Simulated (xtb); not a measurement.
**GeSi2H7O (SMILES [SiH3][O][GeH][SiH3]): GFN0-xTB**

What is the vertical doublet–quartet gap of GeSi2H7O at GFN0-xTB? 

Program for the calculation: xtb 6.7.1.

16 further runs of the same task are left out: 16 set aside as unsound or not needed.

## Step 1: The structure to begin with

GeSi2H7O: 11 atoms, total charge 0, spin state doublet. As SMILES, `[SiH3][O][GeH][SiH3]`. The shape comes from GFN2-xTB, which is rough for such elements, and wasn't checked as a minimum. This is one conformer, not always the lowest.

Bond lengths: Si1–O2 1.611 Å, O2–Ge3 1.800 Å, Ge3–Si4 2.463 Å, Si1–H5 1.465 Å, Si1–H6 1.465 Å, Si1–H7 1.464 Å, Ge3–H8 1.643 Å, Si4–H9 1.463 Å, Si4–H10 1.468 Å, Si4–H11 1.465 Å. Some angles: Si1–O2–Ge3 158.9°, O2–Ge3–Si4 91.1°, O2–Si1–H5 108.0°, O2–Si1–H6 110.3°, O2–Si1–H7 104.2°, O2–Ge3–H8 96.7°, Si4–Ge3–H8 102.9°, Ge3–Si4–H9 113.5°, Ge3–Si4–H10 107.1°, Ge3–Si4–H11 106.9°.

## Step 2: Energy and gradient at GFN0-xTB

.CHRG reads:

```
0
```

.UHF reads:

```
1
```

mol.coord reads:

```
$coord
     -3.913414934226      1.665491222678     -0.365057292755  si
     -1.536630798239     -0.203202250181     -0.722121044003  o
      0.300182994897     -3.063435020631     -0.584057653338  ge
      4.219286004758     -0.622740347109      0.008428178516  si
     -5.838271067509      0.971111358184     -2.231105149039  h
     -4.921432643624      1.455693828322      2.205423771006  h
     -2.875086017789      4.185289831776     -0.844594194140  h
     -0.471562257139     -3.851072869375      2.318599468610  h
      4.147911049031      1.058586780493      2.203042716089  h
      6.282659062976     -2.450918091856      0.311596940690  h
      4.606377504127      0.855195557699     -2.300174638894  h
$end
```

Run with:

```console
$ xtb mol.coord --gfn0 --json --grad -P 1 > mol.out
```

The log of the run:

```text
* xtb version 6.7.1
[...]
[WARNING] Please study the warnings concerning your input carefully
-1- prog_main_parseArguments: The use of '--gfn0' is discouraged, please use '--gfn 0' next time
########################################################################
[...]
          :  # basis functions                  48          :
[...]
          :  # electrons                        25          :
[...]
 Zeroth order Hamiltonian       ...        0 min,  0.001 sec ( 11.141%)
[...]
         ::                     SUMMARY                     ::
         :::::::::::::::::::::::::::::::::::::::::::::::::::::
         :: total energy             -12.871075364383 Eh    ::
         :: gradient norm              0.026026970927 Eh/a0 ::
         :: HOMO-LUMO gap              2.814656409803 eV    ::
         ::.................................................::
         :: H0 energy                -12.784398045118 Eh    ::
         :: repulsion energy           0.088919306292 Eh    ::
         :: electrostat energy        -0.172662552008 Eh    ::
         :: -> Gsolv                   0.000000000000 Eh    ::
         ::    -> Gsasa                0.000000000000 Eh    ::
         ::    -> Gshift               0.000000000000 Eh    ::
         :: dispersion energy         -0.002934073550 Eh    ::
         :: short-range corr.          0.000000000000 Eh    ::
         :: add. restraining           0.000000000000 Eh    ::
         :: total charge              -0.000000000000 e     ::
         :::::::::::::::::::::::::::::::::::::::::::::::::::::
[...]
        13        1.0000           -0.3552537              -9.6669 (HOMO)
        14                         -0.2518170              -6.8523 (LUMO)
[...]
     #   Z          covCN         q      C6AA      α(0)
     1  14 si       3.550     0.629   134.549    21.562
     2   8 o        1.546    -0.736    28.546     7.221
     3  32 ge       2.557     0.542   222.966    29.033
     4  14 si       3.641     0.388   141.649    22.028
     5   1 h        0.918    -0.117     6.199     3.894
     6   1 h        0.918    -0.117     6.207     3.897
     7   1 h        0.918    -0.106     5.764     3.755
     8   1 h        0.867    -0.117     6.248     3.915
     9   1 h        0.918    -0.108     5.860     3.786
    10   1 h        0.917    -0.142     7.277     4.219
    11   1 h        0.918    -0.115     6.128     3.872
[...]
     #   Z sym  total        # sym  WBO       # sym  WBO       # sym  WBO
 ---------------------------------------------------------------------------
     1  14 si   3.938 --     2 o    1.190     7 h    0.887     6 h    0.886
                             5 h    0.885
     2   8 o    2.373 --     1 si   1.190     3 ge   1.058
     3  32 ge   3.042 --     2 o    1.058     8 h    0.881     4 si   0.837
     4  14 si   3.505 --     9 h    0.849    10 h    0.845    11 h    0.844
                             3 ge   0.837
     5   1 h    0.910 --     1 si   0.885
     6   1 h    0.911 --     1 si   0.886
     7   1 h    0.911 --     1 si   0.887
     8   1 h    0.961 --     3 ge   0.881
     9   1 h    0.919 --     4 si   0.849
    10   1 h    0.916 --     4 si   0.845
    11   1 h    0.918 --     4 si   0.844
[...]
          | TOTAL ENERGY              -12.871075364383 Eh   |
          | GRADIENT NORM               0.026026970927 Eh/α |
          | HOMO-LUMO GAP               2.814656409803 eV   |
           -------------------------------------------------
[...]
```

Standard error:

```text
normal termination of xtb
```

It took 0.053 s on 1 thread of Intel Xeon Platinum 8375C at 2.90GHz (Ice Lake), shared host.

## Step 3: The quartet

in.coord reads:

```
$coord angs
    -2.0708900     0.8813400    -0.1931800  Si
    -0.8131500    -0.1075300    -0.3821300  O
     0.1588500    -1.6211000    -0.3090700  Ge
     2.2327500    -0.3295400     0.0044600  Si
    -3.0894800     0.5138900    -1.1806500  H
    -2.6043100     0.7703200     1.1670600  H
    -1.5214300     2.2147600    -0.4469400  H
    -0.2495400    -2.0379000     1.2269500  H
     2.1949800     0.5601800     1.1658000  H
     3.3246400    -1.2969700     0.1648900  H
     2.4375900     0.4525500    -1.2172000  H
$end
```

Run with:

```console
$ xtb in.coord --gfn 0 --grad --json --uhf 3 --parallel 1 | tee xtb.out
```

The log of the run, cut to the lines that bear on the results:

```text
* xtb version 6.7.1
[...]
          :  # basis functions                  48          :
[...]
          :  # electrons                        25          :
[...]
 Zeroth order Hamiltonian       ...        0 min,  0.001 sec ( 15.047%)
[...]
         ::                     SUMMARY                     ::
         :::::::::::::::::::::::::::::::::::::::::::::::::::::
         :: total energy             -12.697864802838 Eh    ::
         :: gradient norm              0.061379968827 Eh/a0 ::
         :: HOMO-LUMO gap              0.441911920533 eV    ::
         ::.................................................::
         :: H0 energy                -12.611187483575 Eh    ::
         :: repulsion energy           0.088919306295 Eh    ::
         :: electrostat energy        -0.172662552008 Eh    ::
         :: -> Gsolv                   0.000000000000 Eh    ::
         ::    -> Gsasa                0.000000000000 Eh    ::
         ::    -> Gshift               0.000000000000 Eh    ::
         :: dispersion energy         -0.002934073550 Eh    ::
         :: short-range corr.          0.000000000000 Eh    ::
         :: add. restraining           0.000000000000 Eh    ::
         :: total charge               0.000000000000 e     ::
         :::::::::::::::::::::::::::::::::::::::::::::::::::::
[...]
        14        0.9998           -0.2518170              -6.8523 (HOMO)
        15        0.0002           -0.2355770              -6.4104 (LUMO)
[...]
          | TOTAL ENERGY              -12.697864802838 Eh   |
          | GRADIENT NORM               0.061379968827 Eh/α |
          | HOMO-LUMO GAP               0.441911920533 eV   |
           -------------------------------------------------
[...]
```

Standard error:

```text
normal termination of xtb
```

Run time: 0.052 s. Hardware: 1 thread of Intel Xeon Platinum 8375C at 2.90GHz (Ice Lake), shared host.

## Step 4: Results

At GFN0-xTB:

| quantity | value |
| --- | --- |
| doublet: total energy | -12.87108 Eh |
| doublet: dipole moment | 2.37 D |
| doublet: HOMO energy (partly filled) | -9.67 eV |
| doublet: LUMO energy | -6.85 eV |
| doublet: dispersion energy | -7.70 kJ/mol |
| doublet: largest force on an atom | 0.751 eV/Å |
| doublet: mean polarisability (D4 model) | 107.2 bohr³ |
| quartet: total energy | -12.69786 Eh |
| quartet: dipole moment | 2.44 D |
| quartet: HOMO energy (partly filled) | -6.85 eV |
| quartet: LUMO energy | -6.41 eV |
| quartet: dispersion energy | -7.70 kJ/mol |
| quartet: largest force on an atom | 2.198 eV/Å |
| quartet: mean polarisability (D4 model) | 107.2 bohr³ |
| vertical energy of the quartet above the doublet | 4.713 eV |

**Reading.** The method runs without spin polarisation, so open shells lack the exchange term that lowers high spin: such gaps come out too high and can have the wrong sign. The largest force (doublet) is 0.75 eV/Å: the shape isn't a stationary point for this species at this level. At this shape the quartet lies 4.71 eV (455 kJ/mol) above the doublet.
